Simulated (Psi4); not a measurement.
# CHClFNSi (SMILES FC1=N[SiH]1Cl) at MP2/6-31G(d) (spherical functions)

What is the vertical ionisation energy of CHClFNSi at MP2/6-31G* (spherical functions)? 

Program for the calculation: Psi4 1.11.

2 further runs of the same task are left out: 2 set aside as unsound or not needed.

### 1 The system as given

The species is CHClFNSi (6 atoms), meant as a singlet with charge 0. SMILES: `FC1=N[SiH]1Cl`. Geometry: relaxed at PBE0-D4/def2-TZVP.

Bond lengths: F1–C2 1.310 Å, C2–N3 1.270 Å, C2–Si4 1.756 Å, N3–Si4 1.774 Å, Si4–Cl5 2.023 Å, Si4–H6 1.469 Å. Angles: F1–C2–N3 128.1°, F1–C2–Si4 162.2°, N3–C2–Si4 69.7°, C2–N3–Si4 68.1°, C2–Si4–N3 42.2°, C2–Si4–Cl5 123.2°, N3–Si4–Cl5 119.8°, C2–Si4–H6 125.2°, N3–Si4–H6 120.9°, Cl5–Si4–H6 109.4°.

### 2 The energy at MP2/6-31G(d) (spherical functions)

File chclfnsi.xyz:

```xyz
6
CHClFNSi
F      0.158300    -2.281300    -0.638700
C      0.216600    -1.043700    -0.212100
N      1.240300    -0.391700     0.161000
Si    -0.233900     0.593200     0.234800
Cl    -0.525700     2.070200    -1.116500
H     -0.813600     0.989400     1.525400
```

File chclfnsi_ase.py:

```python
import numpy as np
from ase.calculators.psi4 import Psi4
from ase.io import read

a = read('chclfnsi.xyz')
calc = Psi4(atoms=a, method='mp2', basis='6-31G*', memory='2200MB', num_threads=1, charge=0, multiplicity=1, label='calc')
calc.psi4.set_options({'puream': True, 'e_convergence': 1e-09, 'd_convergence': 1e-08, 'scf_type': 'pk', 'num_frozen_docc': 13, 'mp2_type': 'conv'})
a.calc = calc

print(f'energy: {a.get_potential_energy():.6f} eV')
```

Command:

```
python chclfnsi_ase.py
```

calc.dat:

```text
[...]
  Running in c1 symmetry.
[...]
  Nuclear repulsion =  257.916144657430209
[...]
  Multiplicity = 1
[...]
  Nalpha       = 27
  Nbeta        = 27
[...]
    Number of basis functions: 80
[...]
   @RHF iter   1:  -940.61859345681034   -3.18800e-01   5.58796e-03 ADIIS/DIIS
[...]
   @RHF iter  13:  -940.71859444851225   -4.77485e-12   6.59495e-09 DIIS
[...]
    Orbital Energies [Eh]
    ---------------------
    Doubly Occupied:
       1A   -104.841764     2A    -68.863476     3A    -26.342296
       4A    -15.592030     5A    -11.380570     6A    -10.583987
       7A     -8.052086     8A     -8.049456     9A     -8.049315
      10A     -6.219366    11A     -4.326253    12A     -4.325553
      13A     -4.324547    14A     -1.664641    15A     -1.274085
      16A     -1.134078    17A     -0.848779    18A     -0.774956
      19A     -0.721717    20A     -0.692058    21A     -0.652888
      22A     -0.579080    23A     -0.556173    24A     -0.512676
      25A     -0.488604    26A     -0.467089    27A     -0.400911
[...]
  @RHF Final Energy:  -940.71859444851225
   => Energetics <=
    Nuclear Repulsion Energy =            257.9161446574302090
    One-Electron Energy =               -1813.8326090010095868
    Two-Electron Energy =                 615.1978698950670150
    Total Energy =                       -940.7185944485122491
[...]
 Multipole Moments:
 ------------------------------------------------------------------------------------
     Multipole            Electronic (a.u.)      Nuclear  (a.u.)        Total (a.u.)
 ------------------------------------------------------------------------------------
 L = 1.  Multiply by 2.5417464519 to convert [e a0] to [Debye]
 Dipole X            :         -0.4066496           -0.4624778           -0.8691275
 Dipole Y            :         -1.0225675            1.4357175            0.4131500
 Dipole Z            :         -2.2196671            2.7001277            0.4804606
 Magnitude           :                                                    1.0756011
[...]
	SCS-MP2 Total Energy (a.u.)        :  -941.34856964821756
	SOS-MP2 Total Energy (a.u.)        :  -941.28932512521237
	SCSN-MP2 Total Energy (a.u.)       :  -941.03140552998025
[...]
	SOS-PI-MP2 Total Energy (a.u.)     :  -941.38444690466247
[...]
	MP2 Total Energy (a.u.)            :  -941.37193691477819
[...]
```

Standard output:

```text
energy: -25616.035168 eV
```

Run time: 7.5 s. Hardware: 1 thread of Intel Xeon Platinum 8259CL at 2.50GHz (Skylake/Cascade Lake), shared host; peak memory 0.37 GiB.

### 3 The doublet cation at the same level

File input.dat:

```
memory 2.2 GB

molecule mol {
  1 2
  F      0.158300    -2.281300    -0.638700
  C      0.216600    -1.043700    -0.212100
  N      1.240300    -0.391700     0.161000
  Si    -0.233900     0.593200     0.234800
  Cl    -0.525700     2.070200    -1.116500
  H     -0.813600     0.989400     1.525400
  units angstrom
  symmetry c1
}

set globals {
  basis 6-31G*
  reference uhf
  puream true
  e_convergence 1e-09
  d_convergence 1e-08
  scf_type pk
  num_frozen_docc 13
  mp2_type conv
  maxiter 100
}

energy("mp2")
```

Command:

```
psi4 -n 1 input.dat output.dat
```

output.dat:

```text
[...]
  Running in c1 symmetry.
[...]
  Nuclear repulsion =  257.916144657430209
[...]
  Multiplicity = 2
[...]
  Nalpha       = 27
  Nbeta        = 26
[...]
    Number of basis functions: 80
[...]
   @UHF iter   1:  -940.24779449756568    5.19988e-02   5.64888e-03 ADIIS/DIIS
[...]
   @UHF iter  23:  -940.38298704652971   -4.43379e-12   9.75809e-09 DIIS
[...]
   @S^2 Observed:                7.978561847E-01
[...]
    Orbital Energies [Eh]
    ---------------------
    Alpha Occupied:
       1A   -105.039736     2A    -69.127420     3A    -26.604860
       4A    -15.944643     5A    -11.677045     6A    -10.780267
       7A     -8.247984     8A     -8.245879     9A     -8.245026
      10A     -6.480985    11A     -4.589195    12A     -4.586768
      13A     -4.584453    14A     -1.919587    15A     -1.610864
      16A     -1.327699    17A     -1.119584    18A     -1.074392
      19A     -0.983802    20A     -0.967089    21A     -0.918097
      22A     -0.837345    23A     -0.823344    24A     -0.762494
      25A     -0.739401    26A     -0.688464    27A     -0.680616
    Alpha Virtual:
[...]
  @UHF Final Energy:  -940.38298704652971
   => Energetics <=
    Nuclear Repulsion Energy =            257.9161446574302090
    One-Electron Energy =               -1800.5208115085774807
    Two-Electron Energy =                 602.2216798046174517
    Total Energy =                       -940.3829870465297063
  UHF NO Occupations:
  HONO-2 :   25  A 1.9939263
  HONO-1 :   26  A 1.9837842
[...]
 Multipole Moments:
 ------------------------------------------------------------------------------------
     Multipole            Electronic (a.u.)      Nuclear  (a.u.)        Total (a.u.)
 ------------------------------------------------------------------------------------
 L = 1.  Multiply by 2.5417464519 to convert [e a0] to [Debye]
 Dipole X            :          0.3254325           -0.4624778           -0.1370453
 Dipole Y            :         -1.8415391            1.4357175           -0.4058216
 Dipole Z            :         -1.6199231            2.7001277            1.0802046
 Magnitude           :                                                    1.1620304
[...]
	SCS-MP2 Total Energy (a.u.)        :  -940.98433822418110
	SOS-MP2 Total Energy (a.u.)        :  -940.92795724694270
	SCSN-MP2 Total Energy (a.u.)       :  -940.68067860634869
[...]
	SOS-PI-MP2 Total Energy (a.u.)     :  -941.01878561367823
[...]
	MP2 Total Energy (a.u.)            :  -941.00627181192260
[...]
```

It took 9.6 s on 1 thread of Intel Xeon Platinum 8259CL at 2.50GHz (Skylake/Cascade Lake), shared host; peak memory 0.36 GiB.

### 4 Outcome

Level: MP2/6-31G* (spherical functions), 13 core orbitals frozen.

| quantity | value |
| --- | --- |
| singlet CHClFNSi: total energy | -941.37194 Eh |
| singlet CHClFNSi: HOMO energy (Hartree–Fock orbitals) | -10.91 eV |
| singlet CHClFNSi: LUMO energy (Hartree–Fock orbitals) | 2.59 eV |
| singlet CHClFNSi: HOMO–LUMO gap (Hartree–Fock orbitals) | 13.50 eV |
| singlet CHClFNSi: correlation energy (13 core orbitals frozen) | -653.3 mEh |
| doublet cation: total energy | -941.00627 Eh |
| doublet cation: HOMO energy (Hartree–Fock orbitals) (highest over α and β) | -18.51 eV |
| doublet cation: LUMO energy (Hartree–Fock orbitals) (lowest over α and β) | -7.42 eV |
| doublet cation: correlation energy (13 core orbitals frozen) | -623.3 mEh |
| doublet cation: ⟨S²⟩ of the reference determinant | 0.798 |
| vertical ionisation energy (to the doublet cation) | 9.950 eV |

What this shows: The vertical ionisation energy comes to 9.95 eV (960 kJ/mol).
